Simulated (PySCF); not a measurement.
# Fe(2+): excitation energies in x2c-TZVPPall, part 3 of 3

Wanted: the excitation energy of iron, up a ladder of methods.

PySCF 2.14.0; x2c-TZVPPall, the spin-free X2C one-electron Hamiltonian (Gaussian nucleus). The scripts are equivalent inputs of a driver's runs. Earlier steps stand in the parts before.

### 6 Fe(2+) [Ar] 3d5 4s1, s spin flipped

#### UHF

input.py reads:

```python
from pyscf import gto, scf, dft, mp, cc
import basis_set_exchange as bse
mol = gto.M(atom="Fe 0 0 0", charge=2, spin=4, symmetry="D2h",
            basis=gto.basis.parse(bse.get_basis("x2c-TZVPPall", elements=["Fe"], fmt="nwchem")),
            nucmod="G")
mf = scf.UHF(mol).sfx2c1e()
mf.irrep_nelec = {'Ag': (5, 4), 'B1g': (1, 0), 'B2g': (1, 0), 'B3g': (1, 0), 'B1u': (2, 2), 'B2u': (2, 2), 'B3u': (2, 2)}
mf.kernel()
```

Log:

```text
damping factor = 0
level_shift factor = 0
DIIS = <class 'pyscf.scf.diis.CDIIS'>
diis_start_cycle = 1
diis_space = 10
diis_damp = 0
SCF conv_tol = 1e-09
SCF conv_tol_grad = None
number electrons alpha = 14  beta = 10
cycle= 1 E= -1270.40926886823  delta_E= -2.05e-12  |g|= 6.92e-07  |ddm|= 5.09e-06
converged SCF energy = -1270.40926886823  <S^2> = 7.0014343  2S+1 = 5.3856975
```

CPU time 2.1 s on a shared host, the integrals not counted.

Orbital energies by shell (radii are means over both spins):

```tsv
shell	electrons	mean orbital energy (eV)	spread (eV)	rms radius (bohr)
1s β	1	-7201.2	0	0.0675
1s α	1	-7201.2	0	0.0675
2s α	1	-911.35	0	0.288
2s β	1	-907.06	0	0.288
2p α	3	-777.10	0	0.260
2p β	3	-772.69	0	0.260
3s α	1	-147.39	0	0.863
3s β	1	-135.23	0	0.863
3p α	3	-107.86	0	0.922
3p β	3	-92.779	0	0.922
3d α	5	-44.711	0	1.08
4s β	1	-24.817	0	2.75
```

⟨S²⟩ = 7.001, ⟨L²⟩ = 0.00.

Spin-orbit constants on these orbitals (cm⁻¹; bare nucleus, screened nucleus, mean field): 3d 853.4, 525.2, 473.7.

With the s spin flipped the determinant is a mixture of two multiplicities, not a spectroscopic state.

#### LDA

Changes to input.py:

```diff
@@ -5,3 +5,3 @@
             nucmod="G")
-mf = scf.UHF(mol).sfx2c1e()
+mf = dft.UKS(mol, xc="LDA,VWN").sfx2c1e()
 mf.irrep_nelec = {'Ag': (5, 4), 'B1g': (1, 0), 'B2g': (1, 0), 'B3g': (1, 0), 'B1u': (2, 2), 'B2u': (2, 2), 'B3u': (2, 2)}
```

Log:

```text
damping factor = 0
level_shift factor = 0
DIIS = <class 'pyscf.scf.diis.CDIIS'>
diis_start_cycle = 1
diis_space = 10
diis_damp = 0
SCF conv_tol = 1e-09
SCF conv_tol_grad = None
number electrons alpha = 14  beta = 10
XC functionals = LDA,VWN
    P. A. M. Dirac.,  Math. Proc. Cambridge Philos. Soc. 26, 376 (1930)
    F. Bloch.,  Z. Phys. 57, 545 (1929)
    S. H. Vosko, L. Wilk, and M. Nusair.,  Can. J. Phys. 58, 1200 (1980)
cycle= 1 E= -1268.9309113471  delta_E= -0.0119  |g|= 0.0838  |ddm|= 0.228
cycle= 2 E= -1268.930712103  delta_E= 0.000199  |g|= 0.0896  |ddm|= 0.0771
cycle= 3 E= -1268.9321097527  delta_E= -0.0014  |g|= 0.000525  |ddm|= 0.0371
cycle= 4 E= -1268.93210979518  delta_E= -4.25e-08  |g|= 4.83e-05  |ddm|= 0.000242
cycle= 5 E= -1268.9321097956  delta_E= -4.25e-10  |g|= 2.5e-06  |ddm|= 3.07e-05
converged SCF energy = -1268.9321097956  <S^2> = 7.0006869  2S+1 = 5.3854199
```

It used 0.51 s of CPU time after the integrals (shared host).

#### PBE

Changes to input.py:

```diff
@@ -5,3 +5,3 @@
             nucmod="G")
-mf = dft.UKS(mol, xc="LDA,VWN").sfx2c1e()
+mf = dft.UKS(mol, xc="PBE").sfx2c1e()
 mf.irrep_nelec = {'Ag': (5, 4), 'B1g': (1, 0), 'B2g': (1, 0), 'B3g': (1, 0), 'B1u': (2, 2), 'B2u': (2, 2), 'B3u': (2, 2)}
```

Log:

```text
damping factor = 0
level_shift factor = 0
DIIS = <class 'pyscf.scf.diis.CDIIS'>
diis_start_cycle = 1
diis_space = 10
diis_damp = 0
SCF conv_tol = 1e-09
SCF conv_tol_grad = None
number electrons alpha = 14  beta = 10
XC functionals = PBE
    J. P. Perdew, K. Burke, and M. Ernzerhof.,  Phys. Rev. Lett. 77, 3865 (1996)
    J. P. Perdew, K. Burke, and M. Ernzerhof.,  Phys. Rev. Lett. 78, 1396 (1997)
    J. P. Perdew, K. Burke, and M. Ernzerhof.,  Phys. Rev. Lett. 77, 3865 (1996)
    J. P. Perdew, K. Burke, and M. Ernzerhof.,  Phys. Rev. Lett. 78, 1396 (1997)
cycle= 1 E= -1271.25480778693  delta_E= -0.00933  |g|= 0.0621  |ddm|= 0.188
cycle= 2 E= -1271.2547295761  delta_E= 7.82e-05  |g|= 0.066  |ddm|= 0.0596
cycle= 3 E= -1271.25550110134  delta_E= -0.000772  |g|= 0.000155  |ddm|= 0.0275
cycle= 4 E= -1271.25550111081  delta_E= -9.47e-09  |g|= 6.96e-05  |ddm|= 0.000219
cycle= 5 E= -1271.25550111176  delta_E= -9.54e-10  |g|= 3.84e-06  |ddm|= 3.99e-05
converged SCF energy = -1271.25550111176  <S^2> = 7.0006411  2S+1 = 5.3854029
```

CPU time 0.85 s on a shared host, the integrals not counted.

#### PBE0

Changes to input.py:

```diff
@@ -5,3 +5,3 @@
             nucmod="G")
-mf = dft.UKS(mol, xc="PBE").sfx2c1e()
+mf = dft.UKS(mol, xc="PBE0").sfx2c1e()
 mf.irrep_nelec = {'Ag': (5, 4), 'B1g': (1, 0), 'B2g': (1, 0), 'B3g': (1, 0), 'B1u': (2, 2), 'B2u': (2, 2), 'B3u': (2, 2)}
```

Log:

```text
damping factor = 0
level_shift factor = 0
DIIS = <class 'pyscf.scf.diis.CDIIS'>
diis_start_cycle = 1
diis_space = 10
diis_damp = 0
SCF conv_tol = 1e-09
SCF conv_tol_grad = None
number electrons alpha = 14  beta = 10
XC functionals = PBE0
    C. Adamo and V. Barone.,  J. Chem. Phys. 110, 6158 (1999)
    M. Ernzerhof and G. E. Scuseria.,  J. Chem. Phys. 110, 5029 (1999)
cycle= 1 E= -1271.30221752565  delta_E= -0.00525  |g|= 0.029  |ddm|= 0.139
cycle= 2 E= -1271.30227949527  delta_E= -6.2e-05  |g|= 0.022  |ddm|= 0.0348
cycle= 3 E= -1271.30236376564  delta_E= -8.43e-05  |g|= 0.00135  |ddm|= 0.00953
cycle= 4 E= -1271.30236410281  delta_E= -3.37e-07  |g|= 3.38e-05  |ddm|= 0.00158
cycle= 5 E= -1271.30236410304  delta_E= -2.36e-10  |g|= 1.75e-06  |ddm|= 2.36e-05
converged SCF energy = -1271.30236410304  <S^2> = 7.0007544  2S+1 = 5.385445
```

It used 0.9 s of CPU time after the integrals (shared host).

#### r2SCAN

Changes to input.py:

```diff
@@ -5,3 +5,3 @@
             nucmod="G")
-mf = dft.UKS(mol, xc="PBE0").sfx2c1e()
+mf = dft.UKS(mol, xc="R2SCAN").sfx2c1e()
 mf.irrep_nelec = {'Ag': (5, 4), 'B1g': (1, 0), 'B2g': (1, 0), 'B3g': (1, 0), 'B1u': (2, 2), 'B2u': (2, 2), 'B3u': (2, 2)}
```

Log:

```text
damping factor = 0
level_shift factor = 0
DIIS = <class 'pyscf.scf.diis.CDIIS'>
diis_start_cycle = 1
diis_space = 10
diis_damp = 0
SCF conv_tol = 1e-09
SCF conv_tol_grad = None
number electrons alpha = 14  beta = 10
XC functionals = R2SCAN
    J. W. Furness, A. D. Kaplan, J. Ning, J. P. Perdew, and J. Sun.,  J. Phys. Chem. Lett. 11, 8208-8215 (2020)
    J. W. Furness, A. D. Kaplan, J. Ning, J. P. Perdew, and J. Sun.,  J. Phys. Chem. Lett. 11, 9248-9248 (2020)
    J. W. Furness, A. D. Kaplan, J. Ning, J. P. Perdew, and J. Sun.,  J. Phys. Chem. Lett. 11, 8208-8215 (2020)
    J. W. Furness, A. D. Kaplan, J. Ning, J. P. Perdew, and J. Sun.,  J. Phys. Chem. Lett. 11, 9248-9248 (2020)
cycle= 1 E= -1271.48378066458  delta_E= -0.00466  |g|= 0.035  |ddm|= 0.12
cycle= 2 E= -1271.48382439047  delta_E= -4.37e-05  |g|= 0.0323  |ddm|= 0.0403
cycle= 3 E= -1271.48400956563  delta_E= -0.000185  |g|= 0.000743  |ddm|= 0.0138
cycle= 4 E= -1271.48401001609  delta_E= -4.5e-07  |g|= 3.39e-05  |ddm|= 0.00477
cycle= 5 E= -1271.48401001771  delta_E= -1.63e-09  |g|= 4.38e-06  |ddm|= 0.000298
cycle= 6 E= -1271.48401001773  delta_E= -1.73e-11  |g|= 3.31e-07  |ddm|= 3.06e-05
converged SCF energy = -1271.48401001773  <S^2> = 7.0009037  2S+1 = 5.3855004
```

CPU time 2.2 s on a shared host, the integrals not counted.

#### MN15

Changes to input.py:

```diff
@@ -5,3 +5,3 @@
             nucmod="G")
-mf = dft.UKS(mol, xc="R2SCAN").sfx2c1e()
+mf = dft.UKS(mol, xc="MN15").sfx2c1e()
 mf.irrep_nelec = {'Ag': (5, 4), 'B1g': (1, 0), 'B2g': (1, 0), 'B3g': (1, 0), 'B1u': (2, 2), 'B2u': (2, 2), 'B3u': (2, 2)}
```

Log:

```text
damping factor = 0
level_shift factor = 0
DIIS = <class 'pyscf.scf.diis.CDIIS'>
diis_start_cycle = 1
diis_space = 10
diis_damp = 0
SCF conv_tol = 1e-09
SCF conv_tol_grad = None
number electrons alpha = 14  beta = 10
XC functionals = MN15
    H. S. Yu, X. He, S. L. Li, and D. G. Truhlar.,  Chem. Sci. 7, 5032-5051 (2016)
    H. S. Yu, X. He, S. L. Li, and D. G. Truhlar.,  Chem. Sci. 7, 5032-5051 (2016)
cycle= 1 E= -1272.17627164003  delta_E= -0.0228  |g|= 0.0339  |ddm|= 0.245
cycle= 2 E= -1272.17644761373  delta_E= -0.000176  |g|= 0.0201  |ddm|= 0.0413
cycle= 3 E= -1272.17651529428  delta_E= -6.77e-05  |g|= 0.00464  |ddm|= 0.0102
cycle= 4 E= -1272.17651906431  delta_E= -3.77e-06  |g|= 0.000101  |ddm|= 0.00452
cycle= 5 E= -1272.17651907729  delta_E= -1.3e-08  |g|= 1.51e-05  |ddm|= 0.000697
cycle= 6 E= -1272.17651907747  delta_E= -1.82e-10  |g|= 1.08e-06  |ddm|= 9.83e-05
converged SCF energy = -1272.17651907747  <S^2> = 7.0001228  2S+1 = 5.3852104
```

It used 2.3 s of CPU time after the integrals (shared host).

#### TPSSh

Changes to input.py:

```diff
@@ -5,3 +5,3 @@
             nucmod="G")
-mf = dft.UKS(mol, xc="MN15").sfx2c1e()
+mf = dft.UKS(mol, xc="TPSSH").sfx2c1e()
 mf.irrep_nelec = {'Ag': (5, 4), 'B1g': (1, 0), 'B2g': (1, 0), 'B3g': (1, 0), 'B1u': (2, 2), 'B2u': (2, 2), 'B3u': (2, 2)}
```

Log:

```text
damping factor = 0
level_shift factor = 0
DIIS = <class 'pyscf.scf.diis.CDIIS'>
diis_start_cycle = 1
diis_space = 10
diis_damp = 0
SCF conv_tol = 1e-09
SCF conv_tol_grad = None
number electrons alpha = 14  beta = 10
XC functionals = TPSSH
    V. N. Staroverov, G. E. Scuseria, J. Tao, and J. P. Perdew.,  J. Chem. Phys. 119, 12129 (2003)
cycle= 1 E= -1271.51819055288  delta_E= -0.00605  |g|= 0.0451  |ddm|= 0.14
cycle= 2 E= -1271.51824338515  delta_E= -5.28e-05  |g|= 0.0413  |ddm|= 0.0468
cycle= 3 E= -1271.51854419597  delta_E= -0.000301  |g|= 0.000734  |ddm|= 0.0174
cycle= 4 E= -1271.5185442959  delta_E= -9.99e-08  |g|= 1.98e-05  |ddm|= 0.000907
cycle= 5 E= -1271.51854429599  delta_E= -9.48e-11  |g|= 2.41e-06  |ddm|= 2.22e-05
converged SCF energy = -1271.51854429599  <S^2> = 7.0006595  2S+1 = 5.3854097
```

It used 2 s of CPU time after the integrals (shared host).

#### wB97X

Changes to input.py:

```diff
@@ -5,3 +5,3 @@
             nucmod="G")
-mf = dft.UKS(mol, xc="TPSSH").sfx2c1e()
+mf = dft.UKS(mol, xc="WB97X").sfx2c1e()
 mf.irrep_nelec = {'Ag': (5, 4), 'B1g': (1, 0), 'B2g': (1, 0), 'B3g': (1, 0), 'B1u': (2, 2), 'B2u': (2, 2), 'B3u': (2, 2)}
```

Log:

```text
damping factor = 0
level_shift factor = 0
DIIS = <class 'pyscf.scf.diis.CDIIS'>
diis_start_cycle = 1
diis_space = 10
diis_damp = 0
SCF conv_tol = 1e-09
SCF conv_tol_grad = None
number electrons alpha = 14  beta = 10
XC functionals = WB97X
    J.-D. Chai and M. Head-Gordon.,  J. Chem. Phys. 128, 084106 (2008)
cycle= 1 E= -1271.54453313871  delta_E= -0.00674  |g|= 0.0321  |ddm|= 0.159
cycle= 2 E= -1271.54482561352  delta_E= -0.000292  |g|= 0.0139  |ddm|= 0.0548
cycle= 3 E= -1271.5448712332  delta_E= -4.56e-05  |g|= 0.00488  |ddm|= 0.0124
cycle= 4 E= -1271.54487780942  delta_E= -6.58e-06  |g|= 0.000195  |ddm|= 0.0101
cycle= 5 E= -1271.54487785301  delta_E= -4.36e-08  |g|= 1.45e-05  |ddm|= 0.00129
cycle= 6 E= -1271.54487785332  delta_E= -3.15e-10  |g|= 1.39e-06  |ddm|= 0.000123
converged SCF energy = -1271.54487785332  <S^2> = 7.0008011  2S+1 = 5.3854623
```

CPU time 1.5 s on a shared host, the integrals not counted.

#### HSE06

Changes to input.py:

```diff
@@ -5,3 +5,3 @@
             nucmod="G")
-mf = dft.UKS(mol, xc="WB97X").sfx2c1e()
+mf = dft.UKS(mol, xc="HSE06").sfx2c1e()
 mf.irrep_nelec = {'Ag': (5, 4), 'B1g': (1, 0), 'B2g': (1, 0), 'B3g': (1, 0), 'B1u': (2, 2), 'B2u': (2, 2), 'B3u': (2, 2)}
```

Log:

```text
damping factor = 0
level_shift factor = 0
DIIS = <class 'pyscf.scf.diis.CDIIS'>
diis_start_cycle = 1
diis_space = 10
diis_damp = 0
SCF conv_tol = 1e-09
SCF conv_tol_grad = None
number electrons alpha = 14  beta = 10
XC functionals = HSE06
    J. Heyd, G. E. Scuseria, and M. Ernzerhof.,  J. Chem. Phys. 118, 8207 (2003)
    J. Heyd, G. E. Scuseria, and M. Ernzerhof.,  J. Chem. Phys. 124, 219906 (2006)
    A. V. Krukau, O. A. Vydrov, A. F. Izmaylov, and G. E. Scuseria.,  J. Chem. Phys. 125, 224106 (2006)
cycle= 1 E= -1271.31795790983  delta_E= -0.00544  |g|= 0.0361  |ddm|= 0.149
cycle= 2 E= -1271.31802353871  delta_E= -6.56e-05  |g|= 0.0297  |ddm|= 0.0381
cycle= 3 E= -1271.31817656696  delta_E= -0.000153  |g|= 0.00111  |ddm|= 0.0128
cycle= 4 E= -1271.31817678955  delta_E= -2.23e-07  |g|= 2.94e-05  |ddm|= 0.0012
cycle= 5 E= -1271.31817678974  delta_E= -1.92e-10  |g|= 1.51e-06  |ddm|= 3.3e-05
converged SCF energy = -1271.31817678974  <S^2> = 7.0007714  2S+1 = 5.3854513
```

CPU time 1.6 s on a shared host, the integrals not counted.

### 7 Fe(2+) [Ar] 3d5 4s1, s spin flipped, continued

#### MP2 (valence)

Changes to input.py since step 6:

```diff
@@ -5,4 +5,5 @@
             nucmod="G")
-mf = dft.UKS(mol, xc="HSE06").sfx2c1e()
+mf = scf.UHF(mol).sfx2c1e()
 mf.irrep_nelec = {'Ag': (5, 4), 'B1g': (1, 0), 'B2g': (1, 0), 'B3g': (1, 0), 'B1u': (2, 2), 'B2u': (2, 2), 'B3u': (2, 2)}
 mf.kernel()
+mp.UMP2(mf, frozen=9).kernel()
```

This step left no log, only its results.

It used 0.09 s of CPU time after the integrals (shared host).

With 6 electrons correlated, the MP2 correlation energy is -0.08242 hartree (-0.06465 same spin, -0.01777 opposite spin); the SCS form gives -0.04287. Largest pairs of shells: 3d-3d -0.0647, 3d-4s -0.0178, 4s-4s 0.0000.

#### MP2 (valence and next inner shell)

Changes to input.py:

```diff
@@ -8,2 +8,2 @@
 mf.kernel()
-mp.UMP2(mf, frozen=9).kernel()
+mp.UMP2(mf, frozen=5).kernel()
```

The driver printed no log here.

It used 0.14 s of CPU time after the integrals (shared host).

With 14 electrons correlated, the MP2 correlation energy is -0.39350 hartree (-0.14268 same spin, -0.25082 opposite spin); the SCS form gives -0.34854. Largest pairs of shells: 3p-3d -0.1675, 3p-3p -0.0726, 3d-3d -0.0647, 3s-3p -0.0300, 3s-3d -0.0263.

### 8 How the shells move

Highest occupied Hartree-Fock shell of each state: Fe(2+) [Ar] 3d5 4p1 4p α at -19.900 eV; Fe(2+) [Ar] 3d5 4s1 4s α at -26.012 eV; Fe(2+) [Ar] 3d5 4s1, s spin flipped 4s β at -24.817 eV.

### 9 The energy differences

Excitation energy: Fe(2+) [Ar] 3d6 (5D) → Fe(2+) [Ar] 3d5 4p1 (7P).

```tsv
method	value (eV)
UHF	8.474
LDA	10.283
PBE	10.218
PBE0	10.036
r2SCAN	9.786
MN15	10.546
TPSSh	10.311
wB97X	10.581
HSE06	10.025
MP2 (valence)	9.730
SCS-MP2 (valence)	10.107
MP2 (valence and next inner shell)	10.026
SCS-MP2 (valence and next inner shell)	10.162
```

A first-order spin-orbit estimate (lowest level to lowest level, LS coupling) adds 0.006 eV.

Excitation energy: Fe(2+) [Ar] 3d6 (5D) → Fe(2+) [Ar] 3d5 4s1 (7S).

```tsv
method	value (eV)
UHF	2.391
LDA	4.055
PBE	4.094
PBE0	3.920
r2SCAN	3.642
MN15	4.723
TPSSh	4.270
wB97X	4.543
HSE06	3.887
MP2 (valence)	3.551
SCS-MP2 (valence)	3.993
MP2 (valence and next inner shell)	3.699
SCS-MP2 (valence and next inner shell)	3.904
```

A first-order spin-orbit estimate (lowest level to lowest level, LS coupling) adds 0.053 eV.

Excitation energy: Fe(2+) [Ar] 3d6 (5D) → Fe(2+) [Ar] 3d5 4s1, s spin flipped.

```tsv
method	value (eV)
UHF	3.530
LDA	5.368
PBE	5.508
PBE0	5.224
r2SCAN	5.243
MN15	5.794
TPSSh	5.610
wB97X	5.265
HSE06	5.235
MP2 (valence)	4.589
SCS-MP2 (valence)	4.679
MP2 (valence and next inner shell)	4.863
SCS-MP2 (valence and next inner shell)	4.901
```

The upper determinant mixes two multiplicities, so it lies between the two terms.

The differences also use runs on Fe(2+) [Ar] 3d6 (5D), which are not shown here.

### 10 Outcome

The summary covers parts 1 to 3.

```
                                                quantity                                                    value
                excitation energy, Fe(2+) → [Ar] 3d5 4p1  UHF 8.474, MP2 (valence and next inner shell) 10.026 eV
                excitation energy, Fe(2+) → [Ar] 3d5 4s1   UHF 2.391, MP2 (valence and next inner shell) 3.699 eV
excitation energy, Fe(2+) → [Ar] 3d5 4s1, s spin flipped   UHF 3.530, MP2 (valence and next inner shell) 4.863 eV
```

In words: For the first difference the methods span 2.108 eV, from UHF (8.474) to wB97X (10.581). No reference value is at hand in this session. All values hold for this basis alone; no basis-set limit was taken.
